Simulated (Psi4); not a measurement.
# wB97M-V/def2-TZVPP (core potential, sweep point 4) run of RbI (SMILES [Rb][I])

What is the vertical electron affinity of RbI at wB97M-V/def2-TZVPP (core potential, sweep point 4)? 

The calculation is run with Psi4 1.11.

## 1. The molecule

The species is RbI (2 atoms), meant as a singlet with charge 0. As SMILES, `[Rb][I]`. The bond length is the measured one.

Bond lengths: Rb1–I2 3.177 Å.

## 2. The energy at wB97M-V/def2-TZVPP (core potential, sweep point 4)

Contents of irb.dat:

```
memory 1600 MB

molecule {
  0 1
  Rb     0.000000     0.000000     0.000000
  I      0.000000     0.000000     3.176879
  symmetry c1
}

set {
  basis def2-TZVPP
  puream true
  scf_type pk
  dft_radial_points 99
  dft_spherical_points 590
}

e_tot = energy("wb97m-v")
```

Started as:

```sh
$ psi4 -i irb.dat -o irb.out -n 1
```

irb.out:

```text
[...]
    !!!  WARNING: ECP capability is in beta. Please check occupations closely.  !!!
[...]
  Running in c1 symmetry.
[...]
  Nuclear repulsion =   37.478566983744109
[...]
  Multiplicity = 1
[...]
  Nalpha       = 17
  Nbeta        = 17
[...]
    Number of basis functions: 90
[...]
   @RKS iter   1:  -321.53068381761688   -3.11681e+00   8.97414e-03 DIIS/ADIIS
[...]
   @RKS iter   8:  -321.81369553359457   -2.95312e-07   6.08550e-07 DIIS
[...]
    Orbital Energies [Eh]
    ---------------------
    Doubly Occupied:
       1A     -6.900122     2A     -4.902447     3A     -4.901762
       4A     -4.901762     5A     -1.922504     6A     -1.922106
       7A     -1.922106     8A     -1.921380     9A     -1.921376
      10A     -1.408623    11A     -0.765787    12A     -0.763695
      13A     -0.763695    14A     -0.690272    15A     -0.283196
      16A     -0.274045    17A     -0.274045
[...]
  @RKS Final Energy:  -321.81369553359457
   => Energetics <=
    Nuclear Repulsion Energy =             37.4785669837441091
    One-Electron Energy =                -635.1661983120916375
    Two-Electron Energy =                 293.6171217149810673
    DFT Exchange-Correlation Energy =     -17.8736347414941292
    Empirical Dispersion Energy =           0.0000000000000000
    VV10 Nonlocal Energy =                  0.1304488212659828
    Total Energy =                       -321.8136955335945686
[...]
 Multipole Moments:
 ------------------------------------------------------------------------------------
     Multipole            Electronic (a.u.)      Nuclear  (a.u.)        Total (a.u.)
 ------------------------------------------------------------------------------------
 L = 1.  Multiply by 2.5417464519 to convert [e a0] to [Debye]
 Dipole X            :         -0.0000000            0.0000000           -0.0000000
 Dipole Y            :         -0.0000000            0.0000000           -0.0000000
 Dipole Z            :        -32.4052426           27.7943336           -4.6109090
 Magnitude           :                                                    4.6109090
[...]
```

Wall time 9.6 s (1 thread of Intel Xeon 6975P-C (Granite Rapids), shared host); peak memory 0.94 GiB.

## 3. The doublet anion at the same level

Contents of irb.in:

```
memory 1600 MB

molecule {
  -1 2
  Rb     0.000000     0.000000     0.000000
  I      0.000000     0.000000     3.176879
  units angstrom
  symmetry c1
}

set {
  basis                def2-TZVPP
  reference            uks
  puream               true
  scf_type             pk
  dft_radial_points    99
  dft_spherical_points 590
  maxiter              100
}

e, wfn = energy("wb97m-v", return_wfn=True)
```

Started as:

```sh
$ psi4 irb.in irb.out -n 1
```

irb.out:

```text
[...]
    !!!  WARNING: ECP capability is in beta. Please check occupations closely.  !!!
[...]
  Running in c1 symmetry.
[...]
  Nuclear repulsion =   37.478566983744109
[...]
  Multiplicity = 2
[...]
  Nalpha       = 18
  Nbeta        = 17
[...]
    Number of basis functions: 90
[...]
   @UKS iter   1:  -321.49169893960197   -3.07782e+00   9.28048e-03 ADIIS/DIIS
[...]
   @UKS iter   9:  -321.83032888553981   -1.39211e-07   4.42770e-07 DIIS
[...]
   @S^2 Observed:                7.502245088E-01
[...]
    Orbital Energies [Eh]
    ---------------------
    Alpha Occupied:
       1A     -6.789585     2A     -4.791530     3A     -4.791439
       4A     -4.791439     5A     -1.811713     6A     -1.811486
       7A     -1.811486     8A     -1.811261     9A     -1.811257
      10A     -1.246482    11A     -0.613772    12A     -0.602115
      13A     -0.602115    14A     -0.572510    15A     -0.172962
      16A     -0.165769    17A     -0.165769    18A     -0.009233
    Alpha Virtual:
      19A      0.095412    20A      0.095412    21A      0.098074
      22A      0.101294    23A      0.101298    24A      0.114482
      25A      0.115556    26A      0.115556    27A      0.133235
[...]
  @UKS Final Energy:  -321.83032888553981
   => Energetics <=
    Nuclear Repulsion Energy =             37.4785669837441091
    One-Electron Energy =                -639.3431054692869111
    Two-Electron Energy =                 297.7892441392659180
    DFT Exchange-Correlation Energy =     -17.8875598323782903
    Empirical Dispersion Energy =           0.0000000000000000
    VV10 Nonlocal Energy =                  0.1325252931153352
    Total Energy =                       -321.8303288855398137
[...]
 Multipole Moments:
 ------------------------------------------------------------------------------------
     Multipole            Electronic (a.u.)      Nuclear  (a.u.)        Total (a.u.)
 ------------------------------------------------------------------------------------
 L = 1.  Multiply by 2.5417464519 to convert [e a0] to [Debye]
 Dipole X            :          0.0000001            0.0000000            0.0000001
 Dipole Y            :         -0.0000000            0.0000000           -0.0000000
 Dipole Z            :        -26.7681087           27.7943336            1.0262249
 Magnitude           :                                                    1.0262249
[...]
```

Run time: 13 s. Hardware: 1 thread of Intel Xeon 6975P-C (Granite Rapids), shared host; peak memory 0.95 GiB.

## 4. Summary of results

At wB97M-V/def2-TZVPP (core potential, sweep point 4):

```
                                         quantity          value
                        singlet RbI: total energy  -321.81370 Eh
                       singlet RbI: dipole moment        11.72 D
                         singlet RbI: HOMO energy       -7.46 eV
                         singlet RbI: LUMO energy       -0.96 eV
                       singlet RbI: HOMO–LUMO gap        6.50 eV
                      doublet anion: total energy  -321.83033 Eh
doublet anion: HOMO energy (highest over α and β)       -0.25 eV
 doublet anion: LUMO energy (lowest over α and β)        2.60 eV
                              doublet anion: ⟨S²⟩          0.750
vertical electron affinity (to the doublet anion)       0.453 eV
```

What this shows: At fixed nuclei the extra electron is bound by 0.45 eV (43.7 kJ/mol). The basis has no diffuse functions, so the error can be as large as this value.
